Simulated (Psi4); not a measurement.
# wB97X-D/def2-QZVP (core potential, sweep point 5) run of CdH2 (SMILES [H][Cd][H])

Aim: the vertical ionisation energy of CdH2 at wB97X-D/def2-QZVP (core potential, sweep point 5), from 2 runs. 

Program for the calculation: Psi4 1.11.

## Step 1: The system as given

CdH2: 3 atoms, total charge 0, spin state singlet. SMILES: `[H][Cd][H]`. The shape comes from GFN2-xTB, which is rough for such elements, and wasn't checked as a minimum.

Bond lengths: Cd1–H2 1.657 Å, Cd1–H3 1.658 Å. Angles: H2–Cd1–H3 180.0°.

## Step 2: A single-point energy at wB97X-D/def2-QZVP (core potential, sweep point 5)

The input, cdh2.py:

```python
import psi4

psi4.set_memory(1600000000)
psi4.set_num_threads(1)
psi4.set_output_file('cdh2.out', False)

geom = psi4.geometry("""
0 1
Cd     0.000260     0.000150     0.000510
H     -0.017450    -0.021530     1.657160
H      0.017190     0.021380    -1.657670
symmetry c1
""")

psi4.set_options(dict(basis='def2-QZVP', reference='rks', puream=True, scf_type='pk', dft_radial_points=99, dft_spherical_points=590))

E = psi4.energy('wb97x-d')
print('E =', round(E, 9))
for k, v in sorted(psi4.core.scalar_variables().items()):
    print(f'{k:45s} {v:18.10f}')
```

Started as:

```sh
$ python cdh2.py
```

cdh2.out:

```text
[...]
    !!!  WARNING: ECP capability is in beta. Please check occupations closely.  !!!
[...]
  Running in c1 symmetry.
[...]
  Nuclear repulsion =   12.928998111972909
[...]
  Multiplicity = 1
[...]
  Nalpha       = 11
  Nbeta        = 11
[...]
    Number of basis functions: 132
[...]
   @RKS iter   1:  -168.94748787795518   -6.91710e-01   1.83134e-03 DIIS/ADIIS
[...]
   @RKS iter   7:  -168.98549895959846   -5.17217e-08   3.06661e-07 DIIS
[...]
    Orbital Energies [Eh]
    ---------------------
    Doubly Occupied:
       1A     -4.283325     2A     -2.791266     3A     -2.791266
       4A     -2.786548     5A     -0.645765     6A     -0.618228
       7A     -0.618228     8A     -0.614054     9A     -0.614054
      10A     -0.414093    11A     -0.357270
[...]
  @RKS Final Energy:  -168.98549895959846
   => Energetics <=
    Nuclear Repulsion Energy =             12.9289981119729092
    One-Electron Energy =                -323.5783446081289867
    Two-Electron Energy =                 152.6204888689422603
    DFT Exchange-Correlation Energy =     -10.9565405106740030
    Empirical Dispersion Energy =          -0.0001008217106663
    VV10 Nonlocal Energy =                  0.0000000000000000
    Total Energy =                       -168.9854989595984591
[...]
 Multipole Moments:
 ------------------------------------------------------------------------------------
     Multipole            Electronic (a.u.)      Nuclear  (a.u.)        Total (a.u.)
 ------------------------------------------------------------------------------------
 L = 1.  Multiply by 2.5417464519 to convert [e a0] to [Debye]
 Dipole X            :         -0.0018412            0.0013761           -0.0004650
 Dipole Y            :          0.0036103           -0.0023383            0.0012720
 Dipole Z            :         -0.0000000            0.0000000           -0.0000000
 Magnitude           :                                                    0.0013543
[...]
```

The script printed:

```text
E = -168.98549896
CURRENT ENERGY                                   -168.9854989596
CURRENT REFERENCE ENERGY                         -168.9854989596
DD SOLVATION ENERGY                                 0.0000000000
DFT FUNCTIONAL TOTAL ENERGY                      -168.9853981379
DFT TOTAL ENERGY                                 -168.9854989596
DFT VV10 ENERGY                                     0.0000000000
DFT XC ENERGY                                     -10.9565405107
DISPERSION CORRECTION ENERGY                       -0.0001008217
GRID ELECTRONS ALPHA                               11.0000000197
GRID ELECTRONS BETA                                11.0000000197
GRID ELECTRONS TOTAL                               22.0000000395
NUCLEAR REPULSION ENERGY                           12.9289981120
ONE-ELECTRON ENERGY                              -323.5783446081
PCM POLARIZATION ENERGY                             0.0000000000
PE ENERGY                                           0.0000000000
SCF ITERATION ENERGY                             -168.9854989596
SCF ITERATIONS                                      7.0000000000
SCF TOTAL ENERGY                                 -168.9854989596
TWO-ELECTRON ENERGY                               152.6204888689
WB97X-D DISPERSION CORRECTION ENERGY               -0.0001008217
XC GRID RADIAL POINTS                              99.0000000000
XC GRID SPHERICAL POINTS                          590.0000000000
XC GRID TOTAL POINTS                           167944.0000000000
```

Wall time 11 s (1 thread of Intel Xeon 6975P-C (Granite Rapids), shared host); peak memory 1.2 GiB.

## Step 3: The doublet cation

The input, cdh2.py:

```python
import psi4

psi4.set_memory('1600 MB')
psi4.set_num_threads(1)
psi4.set_output_file('output.dat', False)

molecule = psi4.geometry("""
1 2
Cd     0.000260     0.000150     0.000510
H     -0.017450    -0.021530     1.657160
H      0.017190     0.021380    -1.657670
units angstrom
symmetry c1
""")

options = {'reference': 'uks', 'puream': True, 'scf_type': 'pk', 'dft_radial_points': 99, 'dft_spherical_points': 590, 'maxiter': 150}
psi4.set_options(options)

e, wfn = psi4.energy('wb97x-d/def2-QZVP', molecule=molecule, return_wfn=True)
print('E =', round(e, 9))
for k, v in sorted(psi4.core.scalar_variables().items()):
    print(f'{k:45s} {v:18.10f}')
```

Started as:

```sh
$ python cdh2.py
```

output.dat:

```text
[...]
    !!!  WARNING: ECP capability is in beta. Please check occupations closely.  !!!
[...]
  Running in c1 symmetry.
[...]
  Nuclear repulsion =   12.928998111972909
[...]
  Multiplicity = 2
[...]
  Nalpha       = 11
  Nbeta        = 10
[...]
    Number of basis functions: 132
[...]
   @UKS iter   1:  -168.58179745849407   -3.26020e-01   1.09676e-03 DIIS/ADIIS
[...]
   @UKS iter   8:  -168.59990966359177   -3.63727e-08   5.75152e-07 DIIS
[...]
   @S^2 Observed:                7.797757223E-01
[...]
    Orbital Energies [Eh]
    ---------------------
    Alpha Occupied:
       1A     -4.562222     2A     -3.072950     3A     -3.067471
       4A     -3.067471     5A     -0.953140     6A     -0.897574
       7A     -0.897574     8A     -0.890870     9A     -0.890870
      10A     -0.706628    11A     -0.700337
    Alpha Virtual:
      12A     -0.179995    13A     -0.179995    14A     -0.169011
      15A     -0.071210    16A     -0.055244    17A     -0.007264
      18A     -0.007264    19A      0.067903    20A      0.107953
      21A      0.107953    22A      0.108992    23A      0.160176
      24A      0.170674    25A      0.170674    26A      0.228947
[...]
  @UKS Final Energy:  -168.59990966359177
   => Energetics <=
    Nuclear Repulsion Energy =             12.9289981119729092
    One-Electron Energy =                -317.3272912761232760
    Two-Electron Energy =                 146.6258725159135849
    DFT Exchange-Correlation Energy =     -10.8273881936443495
    Empirical Dispersion Energy =          -0.0001008217106663
    VV10 Nonlocal Energy =                  0.0000000000000000
    Total Energy =                       -168.5999096635917738
[...]
 Multipole Moments:
 ------------------------------------------------------------------------------------
     Multipole            Electronic (a.u.)      Nuclear  (a.u.)        Total (a.u.)
 ------------------------------------------------------------------------------------
 L = 1.  Multiply by 2.5417464519 to convert [e a0] to [Debye]
 Dipole X            :         -0.0015342            0.0013761           -0.0001581
 Dipole Y            :         -0.0017802           -0.0023383           -0.0041185
 Dipole Z            :         -0.0000001            0.0000000           -0.0000001
 Magnitude           :                                                    0.0041215
[...]
```

Standard output:

```text
E = -168.599909664
CURRENT ENERGY                                   -168.5999096636
CURRENT REFERENCE ENERGY                         -168.5999096636
DD SOLVATION ENERGY                                 0.0000000000
DFT FUNCTIONAL TOTAL ENERGY                      -168.5998088419
DFT TOTAL ENERGY                                 -168.5999096636
DFT VV10 ENERGY                                     0.0000000000
DFT XC ENERGY                                     -10.8273881936
DISPERSION CORRECTION ENERGY                       -0.0001008217
GRID ELECTRONS ALPHA                               11.0000000277
GRID ELECTRONS BETA                                10.0000000065
GRID ELECTRONS TOTAL                               21.0000000342
NUCLEAR REPULSION ENERGY                           12.9289981120
ONE-ELECTRON ENERGY                              -317.3272912761
PCM POLARIZATION ENERGY                             0.0000000000
PE ENERGY                                           0.0000000000
SCF ITERATION ENERGY                             -168.5999096636
SCF ITERATIONS                                      8.0000000000
SCF TOTAL ENERGY                                 -168.5999096636
TWO-ELECTRON ENERGY                               146.6258725159
WB97X-D DISPERSION CORRECTION ENERGY               -0.0001008217
XC GRID RADIAL POINTS                              99.0000000000
XC GRID SPHERICAL POINTS                          590.0000000000
XC GRID TOTAL POINTS                           167944.0000000000
```

It took 17 s on 1 thread of Intel Xeon 6975P-C (Granite Rapids), shared host; peak memory 1.2 GiB.

## Step 4: Summary of results

At wB97X-D/def2-QZVP (core potential, sweep point 5):

| quantity | value |
| --- | --- |
| singlet CdH2: total energy | -168.98550 Eh |
| singlet CdH2: dipole moment | 0.00 D |
| singlet CdH2: HOMO energy | -9.72 eV |
| singlet CdH2: LUMO energy | 0.63 eV |
| singlet CdH2: HOMO–LUMO gap | 10.35 eV |
| singlet CdH2: dispersion energy | -0.26 kJ/mol |
| doublet cation: total energy | -168.59991 Eh |
| doublet cation: HOMO energy (highest over α and β) | -17.60 eV |
| doublet cation: LUMO energy (lowest over α and β) | -11.26 eV |
| doublet cation: dispersion energy | -0.26 kJ/mol |
| doublet cation: ⟨S²⟩ | 0.780 |
| vertical ionisation energy (to the doublet cation) | 10.492 eV |

What this shows: Removing an electron at fixed nuclei costs 10.49 eV (242 kcal/mol). −ε(HOMO) before ionisation, 9.72 eV, is 0.77 eV below this ionisation energy.
